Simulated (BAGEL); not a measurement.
# GaBH3ClO (SMILES O[B](Cl)[GaH2]), step by step

Aim: a single-point energy (HF/def2-SV(P)), then a single-point energy (NEVPT2(2,2)/def2-SV(P)) of GaBH3ClO. 

The calculation is run with BAGEL 1.2.2.

1 further run of the same task is left out (set aside as unsound or not needed).

## (1) Starting point

The species is GaBH3ClO (7 atoms), meant as a singlet with charge 0. SMILES: `O[B](Cl)[GaH2]`. The coordinates come from a PBE0-D4/def2-TZVP relaxation. This is one conformer, not always the lowest.

Bond lengths: O1–B2 1.344 Å, B2–Cl3 1.789 Å, B2–Ga4 2.095 Å, O1–H5 0.965 Å, Ga4–H6 1.572 Å, Ga4–H7 1.572 Å. Angles: O1–B2–Cl3 118.4°, O1–B2–Ga4 123.4°, Cl3–B2–Ga4 118.3°, B2–O1–H5 114.1°, B2–Ga4–H6 121.3°, B2–Ga4–H7 121.3°, H6–Ga4–H7 117.4°.

## (2) A single-point energy at HF/def2-SV(P) (density fitting with svp-jkfit) (run 1)

Contents of calc.json:

```json
{ "bagel" : [

{
  "title" : "molecule",
  "basis" : "def2-sv_p_.json",
  "df_basis" : "svp-jkfit",
  "angstrom" : false,
  "geometry" : [
    { "atom" : "O", "xyz" : [ -1.59776344, -2.32275309,  1.75196320 ] },
    { "atom" : "B", "xyz" : [ -0.06028226, -1.25656961,  0.03382421 ] },
    { "atom" : "Cl", "xyz" : [  1.69886379, -3.28103320, -2.02295371 ] },
    { "atom" : "Ga", "xyz" : [  0.38248057,  2.65724217, -0.36056163 ] },
    { "atom" : "H", "xyz" : [ -1.60796796, -4.14662604,  1.71190290 ] },
    { "atom" : "H", "xyz" : [ -1.30636767,  4.21872287, -2.24140605 ] },
    { "atom" : "H", "xyz" : [  2.49065903,  4.13066163,  1.12721974 ] }
  ]
},
{
  "title" : "hf"
},
{
  "title" : "print",
  "file" : "orbitals.molden",
  "orbitals" : true
}

]}
```

The basis set def2-SV(P) is read from a file made from the Basis Set Exchange's data (not shown).

Launch:

```console
BAGEL_NUM_THREADS=1 BAGEL calc.json > calc.out
```

The log of the run:

```text
* using 1 threads per process

  ===============================================================
  ===============================================================

  *** Geometry ***

  { "atom" : "O", "xyz" : [     -1.597763,     -2.322753,      1.751963 ] },
  { "atom" : "B", "xyz" : [     -0.060282,     -1.256570,      0.033824 ] },
  { "atom" : "Cl", "xyz" : [      1.698864,     -3.281033,     -2.022954 ] },
  { "atom" : "Ga", "xyz" : [      0.382481,      2.657242,     -0.360562 ] },
  { "atom" : "H", "xyz" : [     -1.607968,     -4.146626,      1.711903 ] },
  { "atom" : "H", "xyz" : [     -1.306368,      4.218723,     -2.241406 ] },
  { "atom" : "H", "xyz" : [      2.490659,      4.130662,      1.127220 ] },

  Number of auxiliary basis functions:      600

  Since a DF basis is specified, we compute 2- and 3-index integrals:
    o Being stored without compression. Storage requirement is 0.034 GB

  Number of basis functions:       84
  Number of electrons      :       64

    * METHOD: MOLECULE                             0.30

  *** RHF ***

  === Nuclear Repulsion ===
   275.8529552890

      * DIIS with orbital gradients will be used.

  === RHF iteration (def2-sv_p_.json) ===
      0      -2483.46448683          0.01601717           0.10
      1      -2483.57172475          0.01086553           0.10
      2      -2483.62664866          0.00127429           0.10
      3      -2483.62839871          0.00023590           0.10
      4      -2483.62847128          0.00006921           0.10
      5      -2483.62847862          0.00001688           0.10
      6      -2483.62847912          0.00000463           0.10
      7      -2483.62847916          0.00000141           0.10
      8      -2483.62847917          0.00000060           0.10
      9      -2483.62847917          0.00000016           0.10
     10      -2483.62847917          0.00000006           0.10
     11      -2483.62847917          0.00000002           0.10
     12      -2483.62847917          0.00000001           0.10
    * SCF iteration converged.

    * Permanent dipole moment:
           (    0.219006,     0.514894,    -0.234512) a.u.

    * METHOD: HF                                   1.51

    * METHOD: PRINT                                0.01

  ===============================================================
```

It took 2 s on 1 thread of Arm Neoverse V2, shared host; peak memory 0.15 GiB.

## (3) A single-point energy at NEVPT2(2,2)/def2-SV(P) (density fitting with svp-jkfit) (run 2)

Contents of job.json:

```json
{ "bagel": [

{
  "title": "molecule",
  "basis": "def2-sv_p_.json",
  "df_basis": "svp-jkfit",
  "angstrom": false,
  "geometry": [
    { "atom": "O", "xyz": [ -1.59776344, -2.32275309,  1.75196320 ] },
    { "atom": "B", "xyz": [ -0.06028226, -1.25656961,  0.03382421 ] },
    { "atom": "Cl", "xyz": [  1.69886379, -3.28103320, -2.02295371 ] },
    { "atom": "Ga", "xyz": [  0.38248057,  2.65724217, -0.36056163 ] },
    { "atom": "H", "xyz": [ -1.60796796, -4.14662604,  1.71190290 ] },
    { "atom": "H", "xyz": [ -1.30636767,  4.21872287, -2.24140605 ] },
    { "atom": "H", "xyz": [  2.49065903,  4.13066163,  1.12721974 ] }
  ]
},
{ "title": "hf" },
{ "title": "nevpt2", "nstate": 1, "nact": 2, "nclosed": 31, "active": [24, 37], "maxiter": 200, "natocc": true, "ncore": 16 },
{ "title": "print", "file": "orbitals.molden", "orbitals": true }

]}
```

The basis set def2-SV(P) is read from a file made from the Basis Set Exchange's data (not shown).

Launch:

```console
BAGEL_NUM_THREADS=1 BAGEL job.json > job.out
```

The log of the run:

```text
* using 1 threads per process

  ===============================================================
  ===============================================================

  *** Geometry ***

  { "atom" : "O", "xyz" : [     -1.597763,     -2.322753,      1.751963 ] },
  { "atom" : "B", "xyz" : [     -0.060282,     -1.256570,      0.033824 ] },
  { "atom" : "Cl", "xyz" : [      1.698864,     -3.281033,     -2.022954 ] },
  { "atom" : "Ga", "xyz" : [      0.382481,      2.657242,     -0.360562 ] },
  { "atom" : "H", "xyz" : [     -1.607968,     -4.146626,      1.711903 ] },
  { "atom" : "H", "xyz" : [     -1.306368,      4.218723,     -2.241406 ] },
  { "atom" : "H", "xyz" : [      2.490659,      4.130662,      1.127220 ] },

  Number of auxiliary basis functions:      600

  Since a DF basis is specified, we compute 2- and 3-index integrals:
    o Being stored without compression. Storage requirement is 0.034 GB

  Number of basis functions:       84
  Number of electrons      :       64

    * METHOD: MOLECULE                             0.30

  *** RHF ***

  === Nuclear Repulsion ===
   275.8529552890

      * DIIS with orbital gradients will be used.

  === RHF iteration (def2-sv_p_.json) ===
      0      -2483.46448683          0.01601717           0.10
      1      -2483.57172475          0.01086553           0.10
      2      -2483.62664866          0.00127429           0.10
      3      -2483.62839871          0.00023590           0.10
      4      -2483.62847128          0.00006921           0.10
      5      -2483.62847862          0.00001688           0.10
      6      -2483.62847912          0.00000463           0.10
      7      -2483.62847916          0.00000141           0.10
      8      -2483.62847917          0.00000060           0.10
      9      -2483.62847917          0.00000016           0.10
     10      -2483.62847917          0.00000006           0.10
     11      -2483.62847917          0.00000002           0.10
     12      -2483.62847917          0.00000001           0.10
    * SCF iteration converged.

    * Permanent dipole moment:
           (    0.219006,     0.514894,    -0.234512) a.u.

    * METHOD: HF                                   1.50

    * freezing 16 orbitals
  ---------------------------
      CASSCF calculation
  ---------------------------

    ==== Active orbitals : =====
         Orbital 24
         Orbital 37
    ============================

    * nstate   :      1
    * nclosed  :     31
    * nact     :      2
    * nvirt    :     51
  === CASSCF iteration (def2-sv_p_.json) ===

    * Using the second-order algorithm

      0  0     -2483.62885439     9.06e-05      0.03

      1  0     -2483.63727500     9.50e-04      0.45

      2  0     -2483.64771901     5.78e-04      0.48

      3  0     -2483.64978329     1.21e-04      0.50

      4  0     -2483.64982937     4.66e-05      0.49

      5  0     -2483.64983062     1.60e-05      0.55

      6  0     -2483.64983069     5.06e-06      0.54

      7  0     -2483.64983069     1.54e-06      0.57

      8  0     -2483.64983069     4.65e-07      0.54

      9  0     -2483.64983069     1.40e-07      0.53

     10  0     -2483.64983069     4.18e-08      0.48

     11  0     -2483.64983069     1.25e-08      0.45

     12  0     -2483.64983069     3.72e-09      0.39

    * Second-order optimization converged. *

     guess   0:   closed 1.                   open ..

  === FCI iteration ===

      0  0     -2483.62822242     1.07e-01      0.00
      1  0     -2483.64978966     3.57e-03      0.00
      2  0 *   -2483.64983069     1.42e-15      0.00

     * ci vector, state   0, <S^2> = 0.0000
       2.     0.9949235694
       .2    -0.1006334486

  === DF-NEVPT2 calculation ===

    * 3-index integral transformation done
    * assembly done

      NEVPT2 correlation energy:   -0.5709270158      0.15

          (+0)     -0.4951684695
          (+0)'    -0.0347431075
          (+1)     -0.0052662925
          (+1)'    -0.0000000000
          (+2)     -0.0003970097
          (-1)     -0.0307061948
          (-1)'     0.0000000000
          (-2)     -0.0046459418

      NEVPT2 total energy:       -2484.2207577072

    * METHOD: NEVPT2                               6.52

    * METHOD: PRINT                                0.01

  ===============================================================
```

Run time: 8.7 s. Hardware: 1 thread of Arm Neoverse V2, shared host; peak memory 0.15 GiB.

## (4) Outcome

| quantity | value |
| --- | --- |
| run 1, HF/def2-SV(P): total energy | -2483.62848 Eh |
| run 1, HF/def2-SV(P): dipole moment | 1.54 D |
| run 1, HF/def2-SV(P): HOMO energy | -10.39 eV |
| run 1, HF/def2-SV(P): LUMO energy | 1.17 eV |
| run 1, HF/def2-SV(P): HOMO–LUMO gap | 11.56 eV |
| run 2, NEVPT2(2,2)/def2-SV(P): total energy | -2484.22076 Eh |
